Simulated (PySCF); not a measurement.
**AlBH2OF2 (SMILES O[B](F)[AlH][F]) at 5 levels**

Wanted: a comparison of 5 runs (HF/STO-3G, HF/def2-SVP, HF/def2-TZVP, B3LYP/6-31G*, PBE0/def2-SVP) of AlBH2OF2. 

The calculation is run with PySCF 2.14.0.

## 1. The system as given

AlBH2OF2: 7 atoms, total charge 0, spin state singlet. SMILES: `O[B](F)[AlH][F]`. The coordinates come from a PBE0-D4/def2-TZVP relaxation. This is one conformer, not always the lowest.

Bond lengths: O1–B2 1.351 Å, B2–F3 1.331 Å, B2–Al4 2.153 Å, Al4–F5 1.661 Å, O1–H6 0.961 Å, Al4–H7 1.580 Å. Angles: O1–B2–F3 115.5°, O1–B2–Al4 122.4°, F3–B2–Al4 122.1°, B2–Al4–F5 111.0°, B2–O1–H6 113.4°, B2–Al4–H7 132.2°, F5–Al4–H7 116.8°.

## 2. Energy and forces at HF/STO-3G (run 1)

job.py reads:

```python
# O[B](F)[AlH][F]
import pyscf.grad
from pyscf import gto, scf

mol = gto.M(
    atom=[
    ('O', (0.462300, -0.166500, 1.769000)),
    ('B', (0.511800, -0.675600, 0.519100)),
    ('F', (1.170800, -1.824800, 0.394500)),
    ('Al', (-0.411500, 0.301600, -1.162100)),
    ('F', (-1.152700, 1.713100, -0.697800)),
    ('H', (-0.019900, 0.662300, 1.825000)),
    ('H', (-0.499600, -0.078200, -2.693300)),
],
    max_memory=1860,
    verbose=3,
    basis='sto-3g',
)

calc0 = scf.RHF(mol)
calc0.conv_tol = 1e-10
calc0.kernel()
if not calc0.converged:
    calc0 = calc0.newton().run(calc0.mo_coeff, calc0.mo_occ)

e_final = calc0.e_tot
print('E = %.10f Eh' % e_final)
grad = calc0.Gradients().kernel()
dip = calc0.dip_moment()
pop, q = calc0.mulliken_pop()
```

The run is started by

```
OMP_NUM_THREADS=1 python job.py
```

The log of the run:

```text
converged SCF energy = -534.592372813192
E = -534.5923728132 Eh
--------------- RHF gradients ---------------
         x                y                z
0 O    -0.0173086910     0.0263633840    -0.0079123802
1 B     0.0113954846    -0.0038463695     0.0446077694
2 F     0.0070660763    -0.0143806019    -0.0073215153
3 Al     0.0022392252    -0.0033294640     0.0015497750
4 F    -0.0135425454     0.0271634948     0.0123952451
5 H     0.0133059739    -0.0220756753     0.0008278624
6 H    -0.0031555236    -0.0098947680    -0.0441467563
----------------------------------------------
Dipole moment(X, Y, Z, Debye): -0.44215,  0.54454, -0.55908
 ** Mulliken pop  **
pop of  0 O 1s            1.99722
pop of  0 O 2s            1.80012
pop of  0 O 2px           1.65330
pop of  0 O 2py           1.34889
pop of  0 O 2pz           1.58379
pop of  1 B 1s            1.99176
pop of  1 B 2s            0.99523
pop of  1 B 2px           0.49591
pop of  1 B 2py           0.55584
pop of  1 B 2pz           0.73714
pop of  2 F 1s            1.99871
pop of  2 F 2s            1.93061
pop of  2 F 2px           1.75590
pop of  2 F 2py           1.60807
pop of  2 F 2pz           1.93036
pop of  3 Al 1s           1.99949
pop of  3 Al 2s           1.98307
pop of  3 Al 3s           1.02170
pop of  3 Al 2px          1.93183
pop of  3 Al 2py          1.93905
pop of  3 Al 2pz          1.94278
pop of  3 Al 3px          0.27964
pop of  3 Al 3py          0.40905
pop of  3 Al 3pz          0.65190
pop of  4 F 1s            1.99920
pop of  4 F 2s            1.95627
pop of  4 F 2px           1.84060
pop of  4 F 2py           1.67132
pop of  4 F 2pz           1.92736
pop of  5 H 1s            0.78975
pop of  6 H 1s            1.27413
 ** Mulliken atomic charges  **
charge of    0O =     -0.38333
charge of    1B =      0.22412
charge of    2F =     -0.22365
charge of    3Al =      0.84148
charge of    4F =     -0.39475
charge of    5H =      0.21025
charge of    6H =     -0.27413
```

Run time: 1.7 s. Hardware: 1 thread of Intel Xeon at 2.70GHz, shared host; peak memory 0.12 GiB.

## 3. Energy and forces at HF/def2-SVP (run 2)

calc.py reads:

```python
# O[B](F)[AlH][F]
import pyscf.grad
from pyscf import gto

mol = gto.Mole()
mol.atom = [
    ('O', (0.462300, -0.166500, 1.769000)),
    ('B', (0.511800, -0.675600, 0.519100)),
    ('F', (1.170800, -1.824800, 0.394500)),
    ('Al', (-0.411500, 0.301600, -1.162100)),
    ('F', (-1.152700, 1.713100, -0.697800)),
    ('H', (-0.019900, 0.662300, 1.825000)),
    ('H', (-0.499600, -0.078200, -2.693300)),
]
mol.basis = 'def2-svp'
mol.verbose = 4
mol.charge = 0
mol.max_memory = 1860
mol.build()

mf = mol.RHF()
mf.conv_tol = 1e-10
mf.kernel()
if not mf.converged:
    mf = mf.newton().run(mf.mo_coeff, mf.mo_occ)

e_tot = mf.e_tot
print('Final energy', e_tot)
grad = mf.Gradients().kernel()
mf.analyze()
```

The run is started by

```
OMP_NUM_THREADS=1 python calc.py
```

The log of the run:

```text
PySCF version 2.14.0

[... 80 lines left out ...]
Nuclear Repulsion Energy =             190.104529805207250
[... 12 lines left out ...]
MO #7   energy= -3.23250589455261  occ= 2
[... 10 lines left out ...]
MO #18  energy= -0.633715815071285 occ= 2
[... 10 lines left out ...]
MO #29  energy= 0.235285166175283  occ= 0
[... 10 lines left out ...]
MO #40  energy= 0.656298320560938  occ= 0
[... 10 lines left out ...]
MO #51  energy= 1.35290601764057   occ= 0
[... 10 lines left out ...]
MO #62  energy= 1.81126342206016   occ= 0
[... 10 lines left out ...]
MO #73  energy= 3.46737594525055   occ= 0
[... 10 lines left out ...]
MO #84  energy= 4.2421692974687    occ= 0
[... 94 lines left out ...]
Dipole moment(X, Y, Z, Debye): -0.52451,  0.68410, -0.54744
```

Run time: 5.1 s. Hardware: 1 thread of Intel Xeon at 2.70GHz, shared host; peak memory 0.17 GiB.

Runs 3 to 4 aren't shown in full; the table further down has their settings and results.

## 4. Energy and forces at PBE0/def2-SVP (run 5)

calc.py reads:

```python
import pyscf.grad
from pyscf import gto, dft

mol = gto.M(
    atom=[
    ('O', (0.462300, -0.166500, 1.769000)),
    ('B', (0.511800, -0.675600, 0.519100)),
    ('F', (1.170800, -1.824800, 0.394500)),
    ('Al', (-0.411500, 0.301600, -1.162100)),
    ('F', (-1.152700, 1.713100, -0.697800)),
    ('H', (-0.019900, 0.662300, 1.825000)),
    ('H', (-0.499600, -0.078200, -2.693300)),
],
    max_memory=1860,
    basis='def2-svp',
    verbose=3,
)

calc0 = dft.RKS(mol)
calc0.xc = 'pbe0'
calc0.grids.level = 5
calc0.conv_tol = 1e-10
calc0.kernel()
if not calc0.converged:
    calc0 = calc0.newton().run(calc0.mo_coeff, calc0.mo_occ)

e_tot = calc0.e_tot
print('E(%s) = %.9f' % ('PBE0', e_tot))
grad = calc0.Gradients().kernel()
dip = calc0.dip_moment()
pop, q = calc0.mulliken_pop()
```

The run is started by

```
OMP_NUM_THREADS=1 python calc.py
```

The log of the run:

```text
converged SCF energy = -542.827839926056
[... 11 lines left out ...]
Dipole moment(X, Y, Z, Debye): -0.41241,  0.65358, -0.08966
[... 92 lines left out ...]
charge of    6H =     -0.17857
```

Wall time 28 s (1 thread of Intel Xeon at 2.70GHz, shared host); peak memory 0.82 GiB.

## 5. The series

```tsv
run	level	integration grid	energy (Eh)	dipole moment (D)	HOMO energy (eV)	LUMO energy (eV)	wall time
1	HF/STO-3G	–	-534.592373	0.90	-7.13	7.65	1.7 s
2	HF/def2-SVP	–	-541.364843	1.02	-11.10	0.80	5.1 s
3	HF/def2-TZVP	–	-541.827558	1.02	-11.12	0.63	53 s
4	B3LYP/6-31G* (spherical functions)	5	-543.548049	0.71	-7.43	-2.02	30 s
5	PBE0/def2-SVP	5	-542.827840	0.78	-7.82	-1.96	28 s
```

## 6. What came out

| quantity | value |
| --- | --- |
| run 5: total energy | -542.82784 Eh |
| run 5: dipole moment | 0.78 D |
| run 5: HOMO energy | -7.82 eV |
| run 5: LUMO energy | -1.96 eV |
| run 5: HOMO–LUMO gap | 5.86 eV |
| run 5: largest force on an atom | 0.526 eV/Å |

**Reading.** The dipole moment (its size) runs from 0.71 D (B3LYP/6-31G*) to 1.02 D (HF/def2-SVP). The two ends differ in method and basis. The HOMO–LUMO gap runs from 5.41 eV (B3LYP/6-31G*) to 14.78 eV (HF/STO-3G). Totals of different functionals can't be ranked against each other. In run 1 the basis is minimal, so the values are rough. All runs together took 2 min, the longest 53 s.
